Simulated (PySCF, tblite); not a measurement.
# C4H11GeNSi: geometry, infrared bands and NMR shifts

Wanted: the infrared bands and NMR shifts of C4H11GeNSi (`CC#C[Si@@H](C)[GeH2][NH2]`), by calculation.

Programs: tblite 0.8.0 and PySCF 2.14.0, with density-fitted response routines of our own. Each step states its level of theory. These are calculated values for one molecule in the gas phase, unless marked as measured. Atoms are numbered from 0 throughout.

### 1 The molecule as given

18 atoms, charge 0, multiplicity 1; geometry from: force field or distance geometry start.

Bonds of the start (Å): C0–C1 1.48, C1–C2 1.19, C2–Si3 1.85, Si3–C4 1.84, Si3–Ge5 2.32, Ge5–N6 1.88, C0–H7 1.11, C0–H8 1.11, C0–H9 1.08, Si3–H10 1.47, C4–H11 1.11, C4–H12 1.11, C4–H13 1.09, Ge5–H14 1.55, Ge5–H15 1.55, N6–H16 1.02, N6–H17 1.05.

### 2 Optimising the geometry with GFN2-xTB

What the job is given:

```
{"job": {"kind": "relax", "xc": "GFN2-xTB", "basis": "xTB"}, "charge": 0, "multiplicity": 1}
C      3.053800    -1.806700    -0.436700
C      1.947900    -0.859400    -0.152900
C      1.054000    -0.109300     0.090000
Si    -0.358100     1.040400     0.420300
C     -0.086400     2.659300    -0.421800
Ge    -2.250500     0.073000    -0.506200
N     -2.111700    -1.799400    -0.532600
H      3.154200    -2.462200     0.447300
H      2.800300    -2.422200    -1.327200
H      3.939400    -1.203600    -0.598600
H     -0.474600     1.152300     1.879700
H      0.775400     2.517000    -1.106200
H     -0.971800     2.928400    -1.040800
H      0.069300     3.452200     0.302800
H     -2.336000     0.545900    -1.979400
H     -3.467300     0.568500     0.312200
H     -1.672000    -2.056100    -1.419700
H     -3.074800    -2.211800    -0.471400
```

Launch:

```console
$ OMP_NUM_THREADS=1 python probes_run.py task.json out
```

The driver reads the jobs from task.json and runs them one after another.

The log of the run:

```text
step      E/eV     max force
  0    -562.28539    2.487
  1    -562.33652    4.532
  2    -562.46731    0.983
  3    -562.50860    0.589
  4    -562.55359    0.497
  5    -562.57613    0.454
  6    -562.59599    0.332
  7    -562.61437    0.301
  8    -562.63050    0.311
  9    -562.64470    0.312
 10    -562.65525    0.230
 11    -562.66192    0.176
 12    -562.66588    0.169
 13    -562.66960    0.167
 14    -562.67418    0.174
 15    -562.67836    0.153
 16    -562.68115    0.126
 17    -562.68324    0.116
 18    -562.68570    0.115
 19    -562.68878    0.163
 20    -562.69202    0.143
 21    -562.69477    0.126
 22    -562.69701    0.130
 23    -562.69909    0.122
 24    -562.70132    0.142
 25    -562.70361    0.109
 26    -562.70589    0.130
 27    -562.70842    0.136
 28    -562.71149    0.150
 29    -562.71531    0.174
 30    -562.71990    0.155
 31    -562.72421    0.161
 32    -562.72675    0.195
 33    -562.72397    0.435
 34    -562.72932    0.098
 35    -562.72996    0.068
 36    -562.73096    0.054
 37    -562.73136    0.070
 38    -562.73238    0.071
 39    -562.73289    0.047
 40    -562.73339    0.050
 41    -562.73383    0.061
 42    -562.73439    0.068
 43    -562.73489    0.067
 44    -562.73529    0.048
 45    -562.73565    0.055
 46    -562.73606    0.071
 47    -562.73652    0.064
 48    -562.73699    0.059
 49    -562.73743    0.055
 50    -562.73782    0.070
 51    -562.73822    0.079
 52    -562.73858    0.062
 53    -562.73886    0.039
 54    -562.73909    0.042
 55    -562.73936    0.060
 56    -562.73968    0.071
 57    -562.74000    0.067
 58    -562.74025    0.058
 59    -562.74046    0.052
 60    -562.74066    0.044
 61    -562.74089    0.042
 62    -562.74109    0.037
 63    -562.74126    0.037
 64    -562.74140    0.028
 65    -562.74156    0.041
 66    -562.74178    0.061
 67    -562.74214    0.078
 68    -562.74264    0.079
 69    -562.74323    0.081
 70    -562.74388    0.087
 71    -562.74466    0.089
 72    -562.74568    0.121
 73    -562.74679    0.122
 74    -562.74775    0.076
 75    -562.74799    0.131
 76    -562.74900    0.117
 77    -562.74980    0.087
 78    -562.75193    0.107
 79    -562.75301    0.077
 80    -562.75449    0.117
 81    -562.75510    0.199
 82    -562.75607    0.102
 83    -562.75665    0.104
 84    -562.75749    0.091
 85    -562.75893    0.089
 86    -562.76059    0.093
 87    -562.76129    0.070
 88    -562.76161    0.050
 89    -562.76197    0.044
 90    -562.76261    0.047
 91    -562.76298    0.048
 92    -562.76333    0.049
 93    -562.76366    0.054
 94    -562.76412    0.055
 95    -562.76461    0.065
 96    -562.76514    0.050
 97    -562.76551    0.045
 98    -562.76581    0.042
 99    -562.76608    0.054
100    -562.76653    0.059
101    -562.76722    0.080
102    -562.76770    0.072
103    -562.76807    0.048
104    -562.76821    0.044
105    -562.76832    0.031
106    -562.76839    0.045
107    -562.76855    0.034
108    -562.76877    0.038
109    -562.76944    0.075
110    -562.76967    0.049
111    -562.76994    0.033
112    -562.77024    0.051
113    -562.77062    0.067
114    -562.77095    0.049
115    -562.77119    0.037
116    -562.77140    0.040
117    -562.77168    0.056
118    -562.77206    0.054
119    -562.77232    0.036
120    -562.77245    0.030
121    -562.77251    0.026
122    -562.77256    0.017
123    -562.77261    0.013
124    -562.77265    0.014
125    -562.77268    0.018
126    -562.77271    0.014
127    -562.77274    0.013
128    -562.77277    0.010
```

Relaxation path: (not every step is listed)

```csv
step,energy from step 0 (eV),largest force (eV/Å)
0,0.0000,2.4870
1,-0.0511,4.5316
2,-0.1819,0.9829
3,-0.2232,0.5893
4,-0.2682,0.4968
5,-0.2907,0.4543
6,-0.3106,0.3320
7,-0.3290,0.3009
8,-0.3451,0.3110
19,-0.4034,0.1628
30,-0.4345,0.1555
41,-0.4484,0.0606
52,-0.4532,0.0616
63,-0.4559,0.0365
74,-0.4624,0.0764
85,-0.4735,0.0893
96,-0.4797,0.0498
107,-0.4832,0.0337
118,-0.4867,0.0536
123,-0.4872,0.0131
124,-0.4873,0.0144
125,-0.4873,0.0175
126,-0.4873,0.0143
127,-0.4873,0.0127
128,-0.4874,0.0099
```

Distances of close pairs at the start and the end, largest changes first:

```csv
bond,before (Å),after (Å),change (Å)
Si3–C4,1.845,1.901,+0.056
Ge5–N6,1.878,1.823,-0.055
N6–H17,1.049,1.010,-0.039
C0–C1,1.484,1.446,-0.038
Ge5–H15,1.548,1.516,-0.032
Si3–Ge5,2.319,2.349,+0.031
C4–H12,1.113,1.086,-0.027
C4–H11,1.110,1.087,-0.023
```

The final coordinates are the input of the step that follows.

### 3 Vibrational analysis with GFN2-xTB

What the job is given:

```
{"job": {"kind": "ir", "xc": "GFN2-xTB", "basis": "xTB"}, "charge": 0, "multiplicity": 1}
C      2.990070    -1.795300    -0.432472
C      1.906939    -0.874370    -0.168827
C      1.012745    -0.097079     0.057792
Si    -0.424179     1.028939     0.356961
C     -0.008007     2.733115    -0.376239
Ge    -2.315968     0.081557    -0.664525
N     -2.183963    -1.718179    -0.406362
H      3.110736    -2.478267     0.408336
H      2.776909    -2.374942    -1.330811
H      3.920055    -1.246063    -0.577976
H     -0.603207     1.142693     1.814075
H      0.166173     2.669399    -1.446949
H     -0.820566     3.435841    -0.213821
H      0.885459     3.145709     0.081280
H     -2.552894     0.403641    -2.148302
H     -3.675019     0.383131    -0.063370
H     -1.288407    -2.131136    -0.625430
H     -2.905634    -2.302374    -0.804537
```

The log of the run:

```text
mode    cm-1     km/mol
  1     -13.4      0.01
  2      23.1      0.75
  3      45.5      0.09
  4      88.4      0.52
  5     104.9      0.46
  6     117.0      0.20
  7     148.4      1.69
  8     193.4     27.59
  9     215.0      3.45
 10     226.8     30.85
 11     318.2      4.44
 12     321.7      4.35
 13     336.0     22.40
 14     372.3     31.93
 15     508.1    205.13
 16     546.1     11.63
 17     600.5    152.80
 18     609.8    246.28
 19     614.3    204.19
 20     660.0     11.24
 21     666.5    102.85
 22     748.3     87.46
 23     806.0    412.45
 24     812.8     97.28
 25     832.8     25.60
 26     876.1    260.47
 27    1014.3      5.69
 28    1016.4      5.27
 29    1100.3      1.90
 30    1366.2      6.14
 31    1382.9      1.99
 32    1450.0      6.12
 33    1450.6      7.02
 34    1483.5      0.02
 35    1488.7      0.51
 36    1510.1     23.23
 37    1718.9    616.39
 38    1881.8    625.21
 39    2163.0    376.39
 40    2312.5    217.05
 41    2999.9     19.07
 42    3002.9     17.44
 43    3009.2     26.63
 44    3029.8     35.79
 45    3031.8     15.91
 46    3046.9     26.18
 47    3422.3      1.61
 48    3448.2      8.19
```

The strongest bands and the atoms that carry them (share of the mass-weighted mode):

```csv
cm⁻¹,km/mol,atoms
508,205.1,"N6 35 %, H16 23 %, H17 22 %, H14 10 %"
610,246.3,"H15 41 %, H10 25 %, H16 15 %"
806,412.4,"H16 20 %, H13 18 %, H17 16 %, H12 12 %"
876,260.5,"H15 50 %, H14 44 %"
1719,616.4,H14 96 %
1882,625.2,H15 95 %
2163,376.4,H10 97 %
2312,217.1,"C1 53 %, C2 46 %"
```

### 4 Shielding tensors: PBE0/pcSseg-1

The job, as its differences from that of step 3:

```diff
@@ -1,2 +1,2 @@
-{"job": {"kind": "ir", "xc": "GFN2-xTB", "basis": "xTB"}, "charge": 0, "multiplicity": 1}
+{"job": {"kind": "nmr", "xc": "PBE0", "basis": "pcSseg-1"}, "charge": 0, "multiplicity": 1}
 C      2.990070    -1.795300    -0.432472
```

Level: GIAO PBE0/pcSseg-1 NMR shielding, non-relativistic, gas phase.

The log of the run:

```text
coarse grid: 66864 points
cycle   1  E = -2579.2419338993  dE = -1.445e-01  |g| = 1.017e+00  |ddm| = 4.082e+00
cycle   2  E = -2579.1611366559  dE =  8.080e-02  |g| = 1.141e+00  |ddm| = 1.466e+00
cycle   3  E = -2579.3560117338  dE = -1.949e-01  |g| = 1.910e-01  |ddm| = 9.536e-01
cycle   4  E = -2579.3624962572  dE = -6.485e-03  |g| = 9.361e-02  |ddm| = 1.955e-01
cycle   5  E = -2579.3643120031  dE = -1.816e-03  |g| = 3.227e-02  |ddm| = 8.382e-02
cycle   6  E = -2579.3645573491  dE = -2.453e-04  |g| = 5.540e-03  |ddm| = 2.640e-02
cycle   7  E = -2579.3645643153  dE = -6.966e-06  |g| = 1.139e-03  |ddm| = 6.952e-03
final grid: 139880 points
cycle   8  E = -2579.3645671480  dE =  2.107e-08  |g| = 1.320e-03  |ddm| = 3.238e-03
cycle   9  E = -2579.3645668388  dE =  3.092e-07  |g| = 1.823e-03  |ddm| = 2.877e-03
cycle  10  E = -2579.3645675017  dE = -6.629e-07  |g| = 3.735e-04  |ddm| = 1.598e-03
cycle  11  E = -2579.3645675351  dE = -3.346e-08  |g| = 6.851e-05  |ddm| = 2.998e-04
cycle  12  E = -2579.3645675362  dE = -1.068e-09  |g| = 1.234e-05  |ddm| = 6.122e-05
cycle  13  E = -2579.3645675362  dE = -3.274e-11  |g| = 2.146e-06  |ddm| = 1.125e-05
converged SCF energy = -2579.3645675362

GIAO shielding tensors (ppm)
atom      isotropic    diamagn.    paramagn.     s11        s22        s33       span
  0 C      180.780     251.833     -71.053    172.038    172.632    197.670     25.632
  1 C       71.392     275.649    -204.257    -26.065    -20.950    261.192    287.257
  2 C      104.281     260.054    -155.773     17.763     23.660    271.420    253.657
  3 Si     413.124     882.783    -469.659    387.587    406.111    445.675     58.087
  4 C      190.139     252.991     -62.852    184.024    191.236    195.157     11.133
  5 Ge    1485.234    2757.937   -1272.704   1344.797   1448.089   1662.816    318.019
  6 N      277.753     319.869     -42.116    239.950    259.661    333.647     93.697
  7 H       29.588      28.367       1.221     24.578     27.790     36.398     11.820
  8 H       29.671      29.387       0.284     24.431     28.434     36.147     11.716
  9 H       29.599      27.053       2.546     24.348     27.843     36.607     12.259
 10 H       26.994      29.646      -2.651     24.053     24.591     32.338      8.285
 11 H       31.336      31.164       0.173     27.098     29.464     37.447     10.350
 12 H       31.726      28.869       2.857     26.767     29.036     39.374     12.608
 13 H       31.123      29.918       1.205     26.271     28.386     38.711     12.440
 14 H       26.586      30.017      -3.432     19.761     22.016     37.980     18.219
 15 H       27.075      29.387      -2.312     20.453     22.409     38.364     17.911
 16 H       32.108      35.600      -3.492     22.213     29.916     44.194     21.981
 17 H       32.282      30.482       1.800     22.838     27.718     46.291     23.452
```

Run time: 74 s. Hardware: 1 thread of Arm Neoverse N1, shared host; peak memory 0.87 GiB.

The references, computed at this level on geometries of the same kind, shield at (ppm): ¹H TMS 31.72, ¹³C TMS 186.9, ²⁹Si TMS 349.2, ¹⁵N NH3 267.7, ⁷³Ge GeMe4 1331. Their shielding less the atom's gives the shift. The references are single molecules in the gas phase, so shifts against H2O, NH3, PH3, H3PO4 or CFCl3 are not on the usual liquid scales and can be off by tens of ppm. Atoms listed in one row are averaged.

```csv
atoms,environment,σ (ppm),δ (ppm)
C1,alkyne carbon,71.4,115.5
C2,alkyne carbon,104.3,82.6
C0,propargylic methyl carbon,180.8,6.1
C4,methyl carbon bonded to Si,190.1,-3.2
H14,"hydrogen on a germanium bonded to N, Si",26.59,5.13
H10,"hydrogen on a silicon bonded to 2 C, Ge",26.99,4.72
H15,"hydrogen on a germanium bonded to N, Si",27.08,4.64
"H7, H8, H9",hydrogen on a propargylic methyl carbon,29.62,2.10
"H11, H12, H13",hydrogen on a methyl carbon bonded to Si,31.39,0.32
"H16, H17",hydrogen on a nitrogen bonded to Ge,32.20,-0.48
Si3,"silicon bonded to 2 C, Ge, H",413.1,-64.0
Ge5,"germanium bonded to N, Si, 2 H",1485,-154
N6,"nitrogen bonded to Ge, 2 H",277.8,-10.0
```

Charges from the same density, by scheme (e):

```csv
atoms,Mulliken,IAO,Hirshfeld,ESP fit
C0,-0.16,-0.44,-0.09,-0.55
C1,-0.16,0.00,-0.03,0.25
C2,-0.41,-0.37,-0.18,-0.47
Si3,0.72,0.67,0.30,0.52
C4,-0.62,-0.71,-0.21,-0.68
Ge5,0.18,0.48,0.27,0.37
N6,-0.67,-0.81,-0.33,-0.98
```

Mayer bond orders: C0–C1 1.18, C1–C2 2.54, C2–Si3 0.98, Si3–C4 0.96, Si3–Ge5 0.88, Ge5–N6 0.94.

### 5 What came out

| quantity | value |
| --- | --- |
| strongest single infrared mode (GFN2-xTB) | 1882 cm⁻¹, 625 km/mol |
| zero-point energy (GFN2-xTB) | 81.7 kcal/mol |
| ¹³C shifts against TMS (PBE0/pcSseg-1) | 115.5, 82.6, 6.1, -3.2 ppm |
| ¹H shifts against TMS (PBE0/pcSseg-1, means over atoms taken as alike) | 5.13, 4.72, 4.64, 2.10, 0.32, -0.48 ppm |
| ²⁹Si shifts against TMS (PBE0/pcSseg-1) | -64.0 ppm |
| ⁷³Ge shifts against GeMe4 (PBE0/pcSseg-1) | -154 ppm |
| ¹⁵N shifts against NH3 (PBE0/pcSseg-1) | -10.0 ppm |

The optimisation took 128 steps and gained 0.487 eV; among the close pairs (by a distance rule), Si3–C4 changed most, from 1.845 to 1.901 Å. The lowest mode is slightly imaginary (13i cm⁻¹), a soft motion within the noise of the Hessian, so the minimum is not strictly shown. The strongest single mode, at 1882 cm⁻¹, moves mainly H15. GFN2-xTB is a fitted tight-binding method: band positions and strengths are rough. Its intensities can rank the bands wrongly. At PBE0/pcSseg-1: The widest tensor belongs to Ge5: span 318 ppm, with a paramagnetic part of -1273 ppm. Spin-orbit coupling is left out, which matters for shieldings and couplings at and beside the heavy atoms.
